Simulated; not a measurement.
# Monolayer W2Se2N (M2XT2-fcc type, a generated structure): relaxation and tunnelling images

Aim: relax monolayer W2Se2N (M2XT2-fcc type, a generated structure), then simulate its STM images at several biases.

Computed with an electronic-structure code (DFT PBE+D3(BJ), scalar-relativistic, plane waves, PAW, unless a step's input says otherwise).

## (1) The structure to begin with

It takes space group P-3m1 (No. 164, trigonal). Conventional cell: a = 3.079 Å, b = 3.079 Å, c = 24.522 Å, α = 90.00°, β = 90.00°, γ = 120.00°. W (site symmetry 3m) has 3 N at 2.17 Å and 3 Se at 2.69 Å as nearest neighbours. N (site symmetry -3m) has 6 W at 2.17 Å as nearest neighbours. Around Se (site symmetry 3m) lie 3 W at 2.69 Å.

Structure file:

```cif
data_structure
_symmetry_space_group_name_H-M 'P 1'
_symmetry_Int_Tables_number 1
_cell_length_a 3.0786
_cell_length_b 3.0786
_cell_length_c 24.5221
_cell_angle_alpha 90.000
_cell_angle_beta 90.000
_cell_angle_gamma 120.000
_cell_volume 201.27
loop_
_atom_site_label
_atom_site_type_symbol
_atom_site_fract_x
_atom_site_fract_y
_atom_site_fract_z
_atom_site_occupancy
W1 W 0.33333 0.66667 0.55062 1
W2 W 0.66667 0.33333 0.44938 1
N1 N 0.00000 0.00000 0.50000 1
Se1 Se 0.66667 0.33333 0.63298 1
Se2 Se 0.33333 0.66667 0.36702 1
```

Free-standing sheet.

## (2) Relaxing the sheet and its cell in the plane

Contents of input.yaml:

```yaml
crystal:
  lattice:
    - [3.07856, 0.0, 0.0]
    - [-1.53928, 2.66611117, 0.0]
    - [0.0, 0.0, 24.5221218326]
  atoms:
    - { symbol: W, position: [0.33333333, 0.66666667, 0.5506232305] }
    - { symbol: W, position: [0.66666667, 0.33333333, 0.4493767695] }
    - { symbol: "N", position: [0.0, 0.0, 0.5] }
    - { symbol: Se, position: [0.66666667, 0.33333333, 0.6329844513] }
    - { symbol: Se, position: [0.33333333, 0.66666667, 0.3670155487] }
basis:
  ecutwfc: 420.0
  fft_grid_basis: typed
kpoints:
  mp_grid: { grid: [12, 12, 1] }
hamiltonian:
  xc: pbe
  dispersion: d3bj
  pseudopotentials: { kind: paw }
scf:
  occupations: { method: gaussian, width: 0.05 }
output:
  forces: true
  eigenvalues: true
  stress: true
efield:
  axis: 3
  dipole_correction: true
  ramp_width: 0.04
relax:
  adjacent_minimum: "off"
  f_tol: 0.02
  max_steps: 60
  cell: { fix: [c, alpha, beta], stress_tol: 0.05 }
```

On the command line:

```sh
dft run input.yaml --threads 1 --pin off --max-ram 2211MiB --backend cpu --events-out ev --progress --plain --runs-dir out
```

Output (excerpt; [...] marks lines left out):

```text
Warning: RAYON_NUM_THREADS=1 ignored (pool sized by the plan → 1); use --threads N
[...]
Pseudopotentials: kind: paw
Pseudopotential: W, paw, valence charge 14, recommended cutoff 420 eV (normal), W.paw
Pseudopotential: N, paw, valence charge 5, recommended cutoff 420 eV (normal), N.paw
Pseudopotential: Se, paw, valence charge 16, recommended cutoff 420 eV (normal), Se.paw
Functional definition: PBE
[...]
Crystal: 5 atoms, lattice volume = 201.272 Å³
Basis set: ecut = 420 eV, 3909 PW (Γ), exchange–correlation on 48×48×360 points (8 copies of the dense FFT grid, shifted against one another)
Bands: 39, of which v1, the nominal top of the filled ones, is band 33 counted from 1 (32 counted from 0)
Symmetry: 6 space group operations
k-points: 19 of 144 (time reversal used)
[...]
SCF iter   1: F=—  HF=-32093.298201 eV  |F-HF|=—  |Δ(HF+E_count)|=         —  Δρ=6.02e-3  dr2=4.59e-1  ethr=1.77e-3  p=-0.000 e·Å  D=-6.49e-14 V/Å  ΔV_dip=0.00 eV  dr2_dipole=2.32e-7  V_vac-E_F(+/−)=4.08/4.08 eV  ⟨swp⟩=8.2  Hψ=3234  notcnv=0
[...]
relax step   1: F+E_penalty+E_count = -32093.26066138 eV  Δ(F+E_penalty+E_count) = +0.000e0 eV  max|allowed force component| = 2.037e0 eV/Å  Δτ_max = 0.0000 Å  P = -2.500 GPa  Ω = 201.272 Å³  fix = [c, alpha, beta]  reactions: c -4.532 GPa  (8 SCF iters, dr2 threshold 1.00e-7 eV, accepted)
[...]
Work function:   Φ+ = 4.1126 eV   Φ− = 4.1126 eV
Levels:          The Fermi level and band energies are counted from a zero that moves with the ramp; work functions are not
[...]
--- Forces (eV/Å), atoms counted from 1 ---
  atom   1  W      0.00000000    -0.00000000     0.00168677
  atom   2  W      0.00000000     0.00000000    -0.00168520
  atom   3  N      0.00000000     0.00000000    -0.00000155
  atom   4  Se    -0.00000000     0.00000000    -0.00060886
  atom   5  Se     0.00000000    -0.00000000     0.00060880
[...]
--- Stress (GPa, compression-positive) ---
       -0.015474      -0.000000       0.000000
       -0.000000      -0.015474      -0.000000
        0.000000      -0.000000      -0.007967
  P = ⅓ Tr σ = -0.0130 GPa (-0.130 kbar)
--- Band table (eV; the first three rows and the last of 19) ---
[...]
--- Relaxed structure (7 steps of the walk, 7 accepted, 1 SCFs on fresh bases) ---
  F+E_penalty+E_count = -32093.75152667 eV   max|allowed force component| = 1.687e-3 eV/Å   (the final SCF, on the basis selected at the relaxed cell)
  cell:  # Å, volume = 195.8661 Å³
    - [3.036933307512634, 4.3166699983583154e-33, -1.057756827992646e-81]
    - [-1.518466653756317, 2.6300613939050397, -1.535874246313792e-80]
    - [-8.425511210133884e-81, -1.4612975609452462e-79, 24.5221218326]
  atoms:
    - { symbol: W, position: [0.3333333333333333, 0.6666666666666666, 0.5564369977451562] }
    - { symbol: W, position: [0.6666666666666666, 0.3333333333333333, 0.4435629964775578] }
    - { symbol: N, position: [6.863334668012421e-24, 5.935644871245193e-34, 0.5000000067211742] }
    - { symbol: Se, position: [0.6666666666666666, 0.3333333333333333, 0.6310405766480276] }
    - { symbol: Se, position: [0.3333333333333333, 0.6666666666666666, 0.368959422408084] }
```

Wall time 2 min (1 thread of Arm Neoverse V2, shared host); peak memory 0.48 GiB.

Relaxation path:

```csv
step,E - E(step 1) (eV/cell),largest force component (eV/Å)
1,0.0000,2.0371
2,-0.3500,1.1822
3,-0.4311,0.5039
4,-0.4830,0.1643
5,-0.4901,0.1300
6,-0.4925,0.0169
7,-0.4927,0.0016
8,-0.4909,0.0017
```

Step 1 is the start. Step 8 repeats the geometry before it on a plane-wave basis chosen anew for that cell, so its energy need not be comparable with the rows above.

|  | before | after | change |
| --- | --- | --- | --- |
| a (Å) | 3.079 | 3.037 | -1.4 % |
| b (Å) | 3.079 | 3.037 | -1.4 % |
| γ (°) | 120.00 | 120.00 | +0.0 % |
| thickness between outer atoms (Å) | 6.522 | 6.427 | -1.5 % |

The cell repeats along c, and a dipole correction in the vacuum removes the field between the copies.

From the log: work function 4.11 eV.

## (3) The cell for the images

Clean surface before relaxation. Layers, bottom to top:

```
plane  atoms per cell  height over the lowest (Å)
    1              Se                        0.00
    2               W                        1.83
    3               N                        3.21
    4               W                        4.60
    5              Se                        6.43
```

## (4) Relaxing the atoms

Contents of input.yaml:

```yaml
crystal:
  lattice:
    - [3.0369333075, 0.0, 0.0]
    - [-1.5184666538, 2.6300613939, 0.0]
    - [0.0, 0.0, 24.4267859943]
  atoms:
    - { symbol: W, position: [0.3333333333, 0.6666666667, 0.5566572674] }
    - { symbol: W, position: [0.6666666667, 0.3333333333, 0.4433427277] }
    - { symbol: "N", position: [0.0, 0.0, 0.5000000072] }
    - { symbol: Se, position: [0.6666666667, 0.3333333333, 0.6315520183] }
    - { symbol: Se, position: [0.3333333333, 0.6666666667, 0.3684479817] }
basis:
  ecutwfc: 420.0
  fft_grid_basis: typed
kpoints:
  mp_grid: { grid: [12, 12, 1] }
hamiltonian:
  xc: pbe
  dispersion: d3bj
  pseudopotentials: { kind: paw }
scf:
  occupations: { method: gaussian, width: 0.05 }
output:
  forces: true
  eigenvalues: true
efield:
  axis: 3
  dipole_correction: true
  ramp_width: 0.04
relax:
  adjacent_minimum: "off"
  f_tol: 0.04
  max_steps: 40
```

On the command line:

```sh
dft run input.yaml --threads 1 --pin off --max-ram 2211MiB --backend cpu --events-out ev --progress --plain --runs-dir out
```

Output:

```text
Warning: RAYON_NUM_THREADS=1 ignored (pool sized by the plan → 1); use --threads N
Engine: dft, aarch64-unknown-linux-gnu
Pseudopotentials: kind: paw
Pseudopotential: W, paw, valence charge 14, recommended cutoff 420 eV (normal), W.paw
Pseudopotential: N, paw, valence charge 5, recommended cutoff 420 eV (normal), N.paw
Pseudopotential: Se, paw, valence charge 16, recommended cutoff 420 eV (normal), Se.paw
Functional definition: PBE
  parameter kappa = 0.804
  parameter beta = 0.06672455060314922
  exchange = pbe_x(kappa = kappa, mu = beta*pi^2/3)
  correlation = pbe_c(beta = beta)
Crystal: 5 atoms, lattice volume = 195.105 Å³
Basis set: ecut = 420 eV, 3777 PW (Γ), exchange–correlation on 48×48×360 points (8 copies of the dense FFT grid, shifted against one another)
Bands: 39, of which v1, the nominal top of the filled ones, is band 33 counted from 1 (32 counted from 0)
Symmetry: 6 space group operations
k-points: 19 of 144 (time reversal used)
Non-local potential: W, projectors of the file, l = 0: 3, l = 1: 2, l = 2: 2, l = 3: 1
Non-local potential: N, projectors of the file, l = 0: 2, l = 1: 2, l = 2: 1
Non-local potential: Se, projectors of the file, l = 0: 2, l = 1: 2, l = 2: 3, l = 3: 1
PAW form: soft (Blöchl's): semilocal exchange-correlation on the pseudo side does not see the compensation charge
PAW one-centre angular grid: W, 590 points (default); XC on 64 Gauss nodes
PAW one-centre angular grid: N, 110 points (default); XC on 64 Gauss nodes
PAW one-centre angular grid: Se, 590 points (default); XC on 64 Gauss nodes
Initial density: superposition of atomic densities (neutral atoms: chi_scale 0, normalization atom), corrected by the library's trained network
Initial wavefunctions: pseudopotential atomic-orbital guess
Functional: x = pbe(κ = 0.804, μ = 0.2195149727645171), c = pbe(β = 0.06672455060314922)
SCF iter   1: F=—  HF=-32093.775071 eV  |F-HF|=—  |Δ(HF+E_count)|=         —  Δρ=4.90e-3  dr2=2.30e-1  ethr=1.77e-3  p=0.000 e·Å  D=1.89e-8 V/Å  ΔV_dip=-0.00 eV  dr2_dipole=4.28e-8  V_vac-E_F(+/−)=4.05/4.05 eV  ⟨swp⟩=8.2  Hψ=3242  notcnv=0
efield: sawtooth ramp at fractional position 0.9800 (placed from the atoms, in the widest stretch of the axis that holds none; the zero of the levels goes with the place), width 0.0400; the density the first Hamiltonian is built on has a dipole p = 0.000 e·Å; the dipole correction subtracts the counter field D = 1.89e-8 V/Å, which shifts the + side's vacuum level by -0.00 eV against the − side's; the planar-averaged density in the ramp window peaks in size at 1.5e-5 e/Å³
preconditioner: auto → LDOS  [metal: Δε(μ)=0.040 eV  Ē_g=8.625 eV  σ=0.050 eV  W_gap=0.43  n_scr=16 (ndim 8)  ℏωp=14.3 eV  f_vac=0.596  D(μ)=1.62/eV (n_scr^D=8)  β→1.0]
SCF iter   2: F=—  HF=-32093.779702 eV  |F-HF|=—  |Δ(HF+E_count)|=   4.63e-3  Δρ=4.11e-3  dr2=3.07e-1  ethr=3.53e-4  p=0.000 e·Å  D=1.11e-4 V/Å  ΔV_dip=-0.00 eV  dr2_dipole=1.88e-6  V_vac-E_F(+/−)=4.44/4.44 eV  ⟨swp⟩=4.2  Hψ=1574  notcnv=0  defer=28
SCF iter   3: F=—  HF=-32093.751306 eV  |F-HF|=—  |Δ(HF+E_count)|=   2.84e-2  Δρ=6.04e-4  dr2=2.32e-3  ethr=3.53e-4  p=-0.000 e·Å  D=-2.61e-5 V/Å  ΔV_dip=0.00 eV  dr2_dipole=3.87e-9  V_vac-E_F(+/−)=4.07/4.07 eV  ⟨swp⟩=2.5  Hψ=977  notcnv=0  defer=28
SCF iter   4: F=—  HF=-32093.751595 eV  |F-HF|=—  |Δ(HF+E_count)|=   2.89e-4  Δρ=2.76e-4  dr2=2.49e-4  ethr=3.57e-6  p=0.000 e·Å  D=4.61e-6 V/Å  ΔV_dip=-0.00 eV  dr2_dipole=1.21e-8  V_vac-E_F(+/−)=4.12/4.12 eV  ⟨swp⟩=2.6  Hψ=1308  notcnv=0  defer=26
iter 5 did not close the SCF: its close was put off for the readings that it lacked (scf_convergence_deferred on its scf_iter line)
SCF iter   5: F=-32093.751591 eV  HF=-32093.751578 eV  |F-HF|=1.28e-5  |Δ(HF+E_count)|=   1.70e-5  Δρ=7.63e-5  dr2=6.63e-6  ethr=3.83e-7  p=-0.000 e·Å  D=-3.77e-7 V/Å  ΔV_dip=0.00 eV  dr2_dipole=1.02e-9  V_vac-E_F(+/−)=4.11/4.11 eV  ⟨swp⟩=2.7  Hψ=1203  notcnv=0  defer=26
SCF iter   6: F=-32093.751591 eV  HF=-32093.751594 eV  |F-HF|=2.45e-6  |Δ(HF+E_count)|=   1.57e-5  Δρ=2.37e-5  dr2=3.01e-6  ethr=1.02e-8  p=0.000 e·Å  D=1.33e-6 V/Å  ΔV_dip=-0.00 eV  dr2_dipole=2.07e-10  V_vac-E_F(+/−)=4.11/4.11 eV  ⟨swp⟩=10.6  Hψ=3676  notcnv=0
SCF 1 converged in 6 iterations: F = -32093.751591 eV  dr2 = 3.01e-6
relax step   1: F+E_penalty+E_count = -32093.75159120 eV  Δ(F+E_penalty+E_count) = +0.000e0 eV  max|allowed force component| = 1.931e-3 eV/Å  Δτ_max = 0.0000 Å  (6 SCF iters, dr2 threshold 4.00e-5 eV, accepted)
Initial density: handed on by an earlier stage of this run
Initial wavefunctions: those handed on with the density
iter 1 solved again at ethr=4.60e-9 eV; its pass at ethr=3.10e-3 eV (dr2=2.99e-6 eV) is discarded
SCF iter   1: F=—  HF=-32093.751581 eV  |F-HF|=—  |Δ(HF+E_count)|=         —  Δρ=2.37e-5  dr2=2.99e-6  ethr=4.60e-9  p=0.000 e·Å  D=1.33e-6 V/Å  ΔV_dip=-0.00 eV  dr2_dipole=2.09e-10  V_vac-E_F(+/−)=4.11/4.11 eV  ⟨swp⟩=1.0  Hψ=1938  notcnv=0
efield: sawtooth ramp at fractional position 0.9800 (handed on by an earlier solve), width 0.0400; the density the first Hamiltonian is built on has a dipole p = 0.000 e·Å; the dipole correction subtracts the counter field D = 1.33e-6 V/Å, which shifts the + side's vacuum level by -0.00 eV against the − side's; the planar-averaged density in the ramp window peaks in size at 1.0e-6 e/Å³
preconditioner: auto → LDOS  [metal: Δε(μ)=0.004 eV  Ē_g=8.607 eV  σ=0.050 eV  W_gap=0.05  n_scr=16 (ndim 8)  ℏωp=14.3 eV  f_vac=0.598  D(μ)=2.05/eV (n_scr^D=10)  β→1.0]
SCF iter   2: F=—  HF=-32093.751594 eV  |F-HF|=—  |Δ(HF+E_count)|=   1.38e-5  Δρ=2.47e-5  dr2=8.82e-6  ethr=4.60e-9  p=-0.000 e·Å  D=-2.45e-6 V/Å  ΔV_dip=0.00 eV  dr2_dipole=2.80e-10  V_vac-E_F(+/−)=4.11/4.11 eV  ⟨swp⟩=3.0  Hψ=1410  notcnv=0
SCF iter   3: F=-32093.751593 eV  HF=-32093.751593 eV  |F-HF|=5.45e-8  |Δ(HF+E_count)|=   1.20e-6  Δρ=4.20e-6  dr2=8.47e-8  ethr=1.54e-10  p=0.000 e·Å  D=2.93e-7 V/Å  ΔV_dip=-0.00 eV  dr2_dipole=1.06e-11  V_vac-E_F(+/−)=4.11/4.11 eV  ⟨swp⟩=5.8  Hψ=3941  notcnv=0
SCF 2 converged in 3 iterations: F = -32093.751593 eV  dr2 = 8.47e-8
relax step   2: F+E_penalty+E_count = -32093.75159320 eV  Δ(F+E_penalty+E_count) = -1.999e-6 eV  max|allowed force component| = 1.683e-3 eV/Å  Δτ_max = 0.0000 Å  (3 SCF iters, accepted)
SCF converged after 3 iterations
Free energy (F): -32093.751593 eV
Harris-Foulkes:  -32093.751593 eV  (|F-HF|=5.45e-8)
Internal energy: -32093.749030 eV  (E = F + TS)
E sigma→0 (E₀):  -32093.750312 eV
Entropy (-TS):   -0.002563 eV (-0.513 meV/atom)
Fermi energy:    4.178822 eV
Dipole field:    D = -0.000004 V/Å  (p = -0.000004 e·Å, saw-weighted, corrected)
Work function:   Φ+ = 4.1125 eV   Φ− = 4.1124 eV
Levels:          The Fermi level and band energies are counted from a zero that moves with the ramp; work functions are not
--- Per-component energies (eV) ---
  E_band       = -1658.104767
  E_kinetic    = 1274.289179
  E_local      = -87787.247676  (includes V_loc(G=0)·N_el)
  E_nonlocal   = -1142.940798
  E_hartree    = 43291.703033
  E_xc         = -804.305869
  E_vxc        = -753.087453  (∫ρ·V_xc dr)
  E_paw        = -21075.473112  (= ΣΔE_a)
  E_vpaw       = 167.530650  (= ΣTr[D̂ρ^β])
  E_aug_tail   = -0.001257  (compensation charges beyond the density's cutoff)
  E_efield     = 0.000000  (sawtooth field / dipole correction)
  E_vefield    = 0.000000  (∫n·V_field dr)
  E_ewald      = 34152.216340
  E_disp       = -1.988869  (pairwise vdW)
  E_smearing   = -0.002563  (= −TS)
  E_closure    = -0.000000  (closes the sum)
  Σ components = -32093.751593   (vs F -32093.751593, Δ=0.00e0)
--- Forces (eV/Å), atoms counted from 1 ---
  atom   1  W     -0.00000000    -0.00000000     0.00168353
  atom   2  W      0.00000000     0.00000000    -0.00168189
  atom   3  N     -0.00000000     0.00000000    -0.00000025
  atom   4  Se     0.00000000     0.00000000    -0.00070445
  atom   5  Se    -0.00000000    -0.00000000     0.00070332
  max |Σ_I F_I| component: 2.56e-7 eV/Å
--- Band table (eV; the first three rows and the last of 19) ---
  k-point 0: bands = ["-70.7565", "-70.7478", "-44.3265", "-44.3265", "-44.3265", "-44.3265", "-44.2948", "-44.2948", "-44.2948", "-44.2948", "-44.2872", "-44.2872", "-35.2313", "-35.0379", "-34.7687", "-34.7687", "-34.7556", "-34.7556", "-13.2370", "-11.7622", "-11.3167", "-4.7807", "-2.2019", "-1.2075", "-1.2075", "-0.1505", "1.3505", "1.9303", "1.9303", "3.4857", "3.4857", "3.5778", "3.9215", "3.9215", "4.7100", "4.7100", "6.5752", "7.1133", "7.1133"]
  k-point 1: bands = ["-70.7542", "-70.7458", "-44.3265", "-44.3265", "-44.3257", "-44.3257", "-44.2951", "-44.2951", "-44.2948", "-44.2948", "-44.2868", "-44.2868", "-35.2221", "-35.0349", "-34.8043", "-34.7907", "-34.7782", "-34.7625", "-13.1300", "-11.6451", "-11.2568", "-4.5968", "-2.3050", "-1.1852", "-1.1782", "-0.3274", "1.4801", "1.5837", "2.0640", "2.7276", "2.9765", "3.7592", "4.1783", "4.3333", "4.4387", "4.7482", "6.4800", "7.0078", "7.0736"]
  k-point 2: bands = ["-70.7480", "-70.7404", "-44.3266", "-44.3266", "-44.3236", "-44.3236", "-44.2960", "-44.2960", "-44.2951", "-44.2951", "-44.2858", "-44.2858", "-35.1970", "-35.0292", "-34.8992", "-34.8847", "-34.8032", "-34.7821", "-12.8463", "-11.3072", "-11.0639", "-4.1009", "-2.5778", "-1.2014", "-1.1662", "-0.6652", "0.9172", "1.4388", "1.8042", "2.2644", "2.6402", "3.0929", "3.9664", "4.1826", "4.8734", "5.3551", "6.1286", "6.9534", "6.9660"]
  k-point 18: bands = ["-70.7162", "-70.7162", "-44.3208", "-44.3208", "-44.3199", "-44.3199", "-44.2983", "-44.2983", "-44.2981", "-44.2981", "-44.2809", "-44.2809", "-35.1552", "-35.1377", "-35.1377", "-35.0985", "-35.0047", "-35.0047", "-11.8128", "-8.9269", "-8.9269", "-3.3523", "-3.3523", "-2.3386", "-2.1559", "-2.1097", "-1.2683", "-1.2683", "-0.0975", "-0.0975", "3.5940", "4.2353", "4.2353", "4.4837", "5.6510", "5.6510", "6.5753", "8.3179", "8.3179"]
--- Relaxed structure (2 steps of the walk, 2 accepted, 0 SCFs on fresh bases) ---
  F+E_penalty+E_count = -32093.75159320 eV   max|allowed force component| = 1.683e-3 eV/Å
  atoms:
    - { symbol: W, position: [0.3333333333333333, 0.6666666666666666, 0.5566572674] }
    - { symbol: W, position: [0.6666666666666665, 0.33333333333333326, 0.4433427277] }
    - { symbol: N, position: [0.0, 0.0, 0.5000000072] }
    - { symbol: Se, position: [0.6666666666666665, 0.33333333333333326, 0.6315520183] }
    - { symbol: Se, position: [0.3333333333333333, 0.6666666666666666, 0.3684479816999999] }
```

Wall time 22 s (1 thread of Arm Neoverse V2, shared host); peak memory 0.46 GiB.

Step by step:

| step | E - E(step 1) (eV/cell) | largest force component (eV/Å) |
| --- | --- | --- |
| 1 | 0.0000 | 0.0019 |
| 2 | 0.0000 | 0.0017 |

Step 1 is the start.

This gives work function 4.11 eV.

(Continued in part 2 of 2.)
